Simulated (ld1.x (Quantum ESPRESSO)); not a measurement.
# A TM potential for rubidium, from input to tests

Aim: build the potential from the settings below, then test how well it stands in for the atom: other configurations, scattering, ghost states and the plane-wave cutoff that it needs.

Method: ld1.x (Quantum ESPRESSO) 7.5, PBE, scalar-relativistic.

## Step 1: Settings

The settings as typed:

- element: rubidium (Rb, Z = 37)
- type: norm-conserving Troullier–Martins (Kleinman–Bylander form)
- frozen core: [Kr]
- valence charge: 1
- reference configuration: 5s1 5p0
- partial waves: 5s (bound): rc 4.05 bohr; 4d channel at 0.1 Ry: rc 3.10 bohr; 5p (bound, empty): rc 3.30 bohr
- local potential: the p channel
- core correction: not asked for

An earlier all-electron run gives the scale for the radii.

All-electron outer shells of the reference configuration (PBE, scalar-relativistic, ld1.x):

| shell | level (eV) | outermost node (bohr) | outermost maximum (bohr) |
| --- | --- | --- | --- |
| 4s | -31.89 | 0.62 | 1.25 |
| 4p | -15.96 | 0.64 | 1.42 |
| 5s | -2.23 | 1.79 | 4.38 |
| 5p | -0.75 | 2.21 | 6.21 |

## Step 2: Generation

Rb.in reads:

```
 &input
   title='Rb', zed=37., rel=1, dft='PBE', iswitch=3,
   config='[Kr] 4d-2 5s1 5p0',
   nld=3, rlderiv=4.40, eminld=-2.0, emaxld=5.0, deld=0.02
 /
 &inputp
   pseudotype=2, tm=.true., lloc=1,
   nlcc=.false.,
   file_pseudopw='Rb.UPF', file_wfcaegen='ae.wfc', file_wfcncgen='nc.wfc', file_beta='beta', file_chi='chi'
 /
3
5S  1  0   1.00   0.00  4.05  4.05  0.0
4D  3  2  -2.00   0.10  3.10  3.10  0.0
5P  2  1   0.00   0.00  3.30  3.30  0.0
 &test
   configts(1)='5s1 5p0'
 /
```

Started as:

```sh
$ ld1.x < Rb.in > Rb.out
```

What the program wrote to Rb.out (without the banner and most projector matrices):

```text
     Program LD1 v.7.5
     --------------------------- All-electron run ----------------------------

     Rb
     scalar relativistic calculation

     atomic number is 37.00
     dft =PBE   lsd =0 sic =0 latt =0  beta=0.20 tr2=1.0E-14
     Exchange-correlation= PBE
                           (   1   4   3   4   0   0   0)
     mesh =1219 r(mesh) = 100.89517 a.u. xmin = -7.00 dx = 0.01250
     1 Ry =  13.60569312 eV, c = 137.03599908

     n l     nl                  e(Ry)          e(Ha)          e(eV)
     1 0     1S 1( 2.00)     -1104.9653      -552.4827    -15033.8190
     2 0     2S 1( 2.00)      -147.6027       -73.8014     -2008.2376
     2 1     2P 1( 6.00)      -130.8456       -65.4228     -1780.2446
     3 0     3S 1( 2.00)       -21.9027       -10.9513      -298.0010
     3 1     3P 1( 6.00)       -16.5281        -8.2640      -224.8757
     4 0     4S 1( 2.00)        -2.3441        -1.1720       -31.8931
     4 1     4P 1( 6.00)        -1.1733        -0.5867       -15.9639
     3 2     3D 1(10.00)        -7.6412        -3.8206      -103.9637
     5 0     5S 1( 1.00)        -0.1640        -0.0820        -2.2314
     5 1     5P 1( 0.00)        -0.0550        -0.0275        -0.7488

     final scf error:  3.4E-15 reached in  35 iterations

     Etot =   -5962.397269 Ry,   -2981.198635 Ha,  -81122.547526 eV

     Ekin =    6106.474080 Ry,    3053.237040 Ha,   83082.812402 eV
     Encl =  -14369.272565 Ry,   -7184.636283 Ha, -195503.912926 eV
     Eh   =    2501.730071 Ry,    1250.865036 Ha,   34037.771627 eV
     Exc  =    -201.328856 Ry,    -100.664428 Ha,   -2739.218628 eV

     normalization and overlap integrals

     s(1S/1S) =  1.000000  <r> =   0.0403  <r2> =    0.0022  r(max) =   0.0264
     s(2S/2S) =  1.000000  <r> =   0.1778  <r2> =    0.0373  r(max) =   0.1498
     s(2P/2P) =  1.000000  <r> =   0.1551  <r2> =    0.0294  r(max) =   0.1196
     s(3S/3S) =  1.000000  <r> =   0.5106  <r2> =    0.2994  r(max) =   0.4500
     s(3P/3P) =  1.000000  <r> =   0.5188  <r2> =    0.3145  r(max) =   0.4444
     s(4S/4S) =  1.000000  <r> =   1.4556  <r2> =    2.4173  r(max) =   1.2543
     s(4P/4P) =  1.000000  <r> =   1.7265  <r2> =    3.4651  r(max) =   1.4213
     s(3D/3D) =  1.000000  <r> =   0.5253  <r2> =    0.3382  r(max) =   0.3922
     s(5S/5S) =  1.000000  <r> =   5.2464  <r2> =   31.6785  r(max) =   4.3780
     s(5P/5P) =  1.000000  <r> =   7.6044  <r2> =   66.9191  r(max) =   6.2126

     ------------------------ End of All-electron run ------------------------

     --------------------- Generating NC pseudopotential ---------------------

      Generating local pot.: lloc=1, matching radius rcloc =   3.3000

      Wfc   5S  rcut= 4.011  Using Troullier-Martins method

      Wfc   4D  rcut= 3.124  Using Troullier-Martins method

     ------------------- End of pseudopotential generation -------------------

     [... the all-electron block is printed once more ...]


     Computing logarithmic derivative in   4.40549
     Computing logarithmic derivative in   4.40549
     Computing the partial wave expansion
     R is outside the sphere for l=    0 j= 0.00
       no projector for channel:   1
     R is outside the sphere for l=    2 j= 0.00

     ---------------------- Testing the pseudopotential ----------------------

     Rb
     scalar relativistic calculation

     atomic number is 37.00   valence charge is  1.00
     dft =PBE   lsd =0 sic =0 latt =0  beta=0.20 tr2=1.0E-14
     mesh =1219 r(mesh) = 100.89517 xmin = -7.00 dx = 0.01250

     n l     nl             e AE (Ry)        e PS (Ry)    De AE-PS (Ry)
     1 0     5S   1( 1.00)       -0.16400       -0.16400        0.00000
     2 1     5P   1( 0.00)       -0.05503       -0.05504        0.00001

     eps = 9.7E-15  iter =  6

     Etot =   -5962.397269 Ry,   -2981.198635 Ha,  -81122.547526 eV
     Etotps =    -0.287877 Ry,      -0.143938 Ha,      -3.916765 eV

     Ekin =       0.093402 Ry,       0.046701 Ha,       1.270804 eV
     Encl =      -0.266359 Ry,      -0.133180 Ha,      -3.624002 eV
     Ehrt =       0.171968 Ry,       0.085984 Ha,       2.339742 eV
     Ecxc =      -0.165539 Ry,      -0.082769 Ha,      -2.252273 eV
     Epseu=      -0.121349 Ry,      -0.060674 Ha,      -1.651037 eV

     ---------------------- End of pseudopotential test ----------------------
```

Run time: 0.96 s. Hardware: 1 thread of Neoverse-V1, shared host. (Generation and the later configuration tests together.)

Partial waves on a coarse radial grid (AE all-electron, PS pseudo):

```csv
r (bohr),5s AE,5s PS
0.202,-0.0079,0.0095
0.405,0.1139,0.0195
0.607,-0.0020,0.0305
0.810,-0.1335,0.0432
1.012,-0.1955,0.0580
1.215,-0.1910,0.0758
1.418,-0.1414,0.0972
1.620,-0.0682,0.1225
1.822,0.0137,0.1523
2.025,0.0950,0.1867
2.228,0.1702,0.2248
2.430,0.2364,0.2651
2.632,0.2931,0.3059
2.835,0.3407,0.3451
3.037,0.3793,0.3803
3.240,0.4101,0.4101
3.442,0.4336,0.4335
3.645,0.4510,0.4510
3.847,0.4630,0.4630
4.050,0.4706,0.4706
4.252,0.4743,0.4743
4.455,0.4746,0.4746
4.658,0.4719,0.4719
4.860,0.4664,0.4664
5.062,0.4586,0.4586
5.265,0.4487,0.4487
```

## Step 3: Configuration tests

Rb.test.in reads:

```
 &input
   title='Rb', zed=37., rel=1, dft='PBE', iswitch=2,
   config='[Kr] 4d-2 5s1 5p0'
 /
 &test
   file_pseudo='Rb.UPF', nconf=3,
   configts(1)='5s1 5p0',
   configts(2)='5s0.5 5p0',
   configts(3)='5s0 5p1'
 /
```

Started as:

```sh
$ ld1.x < Rb.test.in > Rb.test.out
```

Rb.test.out, the pseudopotential blocks (excerpt; [...] marks lines left out):

```text
     ---------------------- Testing the pseudopotential ----------------------

     Rb
     scalar relativistic calculation

     atomic number is 37.00   valence charge is  1.00
     dft =PBE   lsd =0 sic =0 latt =0  beta=0.20 tr2=1.0E-14
     mesh =1219 r(mesh) = 100.89517 xmin = -7.00 dx = 0.01250

     n l     nl             e AE (Ry)        e PS (Ry)    De AE-PS (Ry)
     1 0     5S   1( 1.00)       -0.16400       -0.16400        0.00000
     2 1     5P   1( 0.00)       -0.05503       -0.05504        0.00001

     eps = 2.0E-15  iter =  6

     Etot =   -5962.397269 Ry,   -2981.198635 Ha,  -81122.547526 eV
     Etotps =    -0.287877 Ry,      -0.143938 Ha,      -3.916765 eV

     Ekin =       0.093402 Ry,       0.046701 Ha,       1.270804 eV
     Encl =      -0.266359 Ry,      -0.133180 Ha,      -3.624002 eV
     Ehrt =       0.171968 Ry,       0.085984 Ha,       2.339742 eV
     Ecxc =      -0.165539 Ry,      -0.082769 Ha,      -2.252273 eV
     Epseu=      -0.121349 Ry,      -0.060674 Ha,      -1.651037 eV

     ---------------------- End of pseudopotential test ----------------------

     ---------------------- Testing the pseudopotential ----------------------

     Rb
     [...]
     n l     nl             e AE (Ry)        e PS (Ry)    De AE-PS (Ry)
     1 0     5S   1( 0.50)       -0.30291       -0.29549       -0.00742  !
     2 1     5P   1( 0.00)       -0.16522       -0.16480       -0.00042

     eps = 6.9E-15  iter = 37

     Etot =   -5962.281266 Ry,   -2981.140633 Ha,  -81120.969215 eV
     Etotps =    -0.172952 Ry,      -0.086476 Ha,      -2.353138 eV
     dEtot_ae =       0.116004 Ry
     dEtot_ps =       0.114924 Ry,   Delta E=       0.001079 Ry

     [...]
     ---------------------- End of pseudopotential test ----------------------

     ---------------------- Testing the pseudopotential ----------------------

     Rb
     [...]
     n l     nl             e AE (Ry)        e PS (Ry)    De AE-PS (Ry)
     1 0     5S   1( 0.00)       -0.21400       -0.14467       -0.06933  !
     2 1     5P   1( 1.00)       -0.09887       -0.07973       -0.01914  !

     eps = 1.1E-15  iter = 43

     Etot =   -5962.285541 Ry,   -2981.142770 Ha,  -81121.027377 eV
     Etotps =    -0.211435 Ry,      -0.105718 Ha,      -2.876720 eV
     dEtot_ae =       0.111729 Ry
     dEtot_ps =       0.076442 Ry,   Delta E=       0.035287 Ry

     [...]
     ---------------------- End of pseudopotential test ----------------------
```

Excitation and ionisation energies from 5s1 5p0, with the error of the potential.

| valence configuration | charge | ΔE all-electron (eV) | error AE − PS (meV) |
| --- | --- | --- | --- |
| 5s0.5 5p0 | +0.5 | 1.578 | +15 |
| 5s0 5p1 | 0 | 1.520 | +480 |

## Step 4: Scattering by logarithmic derivatives

Taken from the files of the generation run. The phase is arctan(r·u′/u) with u = r·R, unwrapped, with energies in Ry. A pole is an energy at which the radial function vanishes at the test radius. The pseudo phase is shifted by a multiple of π to meet the all-electron one at the reference energy. Levels narrower than the energy grid can be missing from the poles. The last column is the largest difference on the grid between −1 and +1 Ry.

| channel | radius (bohr) | reference (Ry) | poles AE | poles PS | window around the reference with phases within 0.05 rad (Ry) | largest difference near zero (rad) |
| --- | --- | --- | --- | --- | --- | --- |
| s | 4.41 | -0.16 | 0.57, 3.58 | 0.56, 3.26 | below 1.4 | 0.008 |
| p | 4.41 | -0.06 | -1.16, 1.12, 4.27 | 0.23, 1.77 | -1.0 to 0.1 | 2.971 |
| d | 4.41 | 0.10 | 0.37, 2.29 | 0.39, 3.07 | below 0.6 | 0.156 |

Phases (rad) along the scan:

```csv
E (Ry),p AE,p PS,d AE,d PS
-2.00,1.399,-1.739,1.411,1.412
-1.52,1.364,-1.766,1.388,1.389
-1.04,-1.766,-1.811,1.351,1.352
-0.56,-1.885,-1.902,1.271,1.274
-0.08,-2.230,-2.230,0.841,0.848
0.40,-4.197,-6.319,-1.601,-1.584
0.88,-4.638,-7.609,-2.046,-1.890
1.36,-4.769,-7.785,-4.218,-3.102
1.84,-4.893,-7.863,-4.609,-4.414
2.32,-5.314,-7.923,-4.718,-4.604
2.80,-7.414,-7.996,-4.802,-4.682
3.28,-7.716,-8.170,-4.949,-4.733
3.76,-7.802,-9.808,-6.233,-4.783
4.24,-7.852,-10.791,-7.625,-4.860
4.72,-7.893,-10.923,-7.766,-5.123
```

## Step 5: Cutoff and ghost test in a Bessel basis

A separate test, outside the generator: the pseudo-atom's Hamiltonian at the reference potential is diagonalised in spherical Bessel functions j_l(qr) that vanish at 20 bohr, with q² up to the cutoff.

All-electron valence levels (Ry): 5s -0.1640, 5p -0.0550. The lowest levels of each channel (Ry) by cutoff; the last column sums, over occupied levels, occupation times the distance from the level at 400 Ry. A positive value at high cutoff is not a bound level.

```csv
cutoff (Ry),s #1,s #2,d #1,p #1,f #1,Σ f·Δε (mRy)
6,-3.5396,-0.1636,0.0114,-0.0510,0.0813,0.4
8,-4.0861,-0.1640,0.0067,-0.0520,0.0813,0.0
10,-4.2049,-0.1640,0.0048,-0.0528,0.0813,0.0
400,-4.3326,-0.1640,0.0036,-0.0546,0.0813,0.0
```

The sum stays within 10 mRy from 6 Ry or less and within 1 mRy from 6 Ry or less. The sum leaves out empty levels, which can need more. Ghost test: ghost state, bound below the all-electron valence or empty levels of the same l: s at -58.9 eV.

## Step 6: What came out

```
                                                quantity                          value
               cutoffs for 10 and 1 mRy, occupied levels  6 Ry or less and 6 Ry or less
                                            bound ghosts                 s at -58.95 eV
                            largest test error (AE − PS)          +480 meV, for 5s0 5p1
largest phase difference near zero energy, channels read                      2.971 rad
```

**Reading.** It has a bound ghost (s), a state that the atom doesn't have, and that rules the file out. The worst unpolarised test, 5s0 5p1, is off by 480 meV on 1.5 eV; by total energies transferability rates as poor. The potential is soft on the atom at that tolerance: the looser tolerance needs 6 Ry or less. Of the channels read, p scatters worst near zero energy, by up to 2.97 rad. A step near π is an extra or missing state, not a misfit of shape. The pseudo curves have a pole with no partner nearby in the atom's: p at 0.23 Ry. At positive energy that is a spurious or a displaced resonance. All of this concerns the isolated atom, not yet a solid.
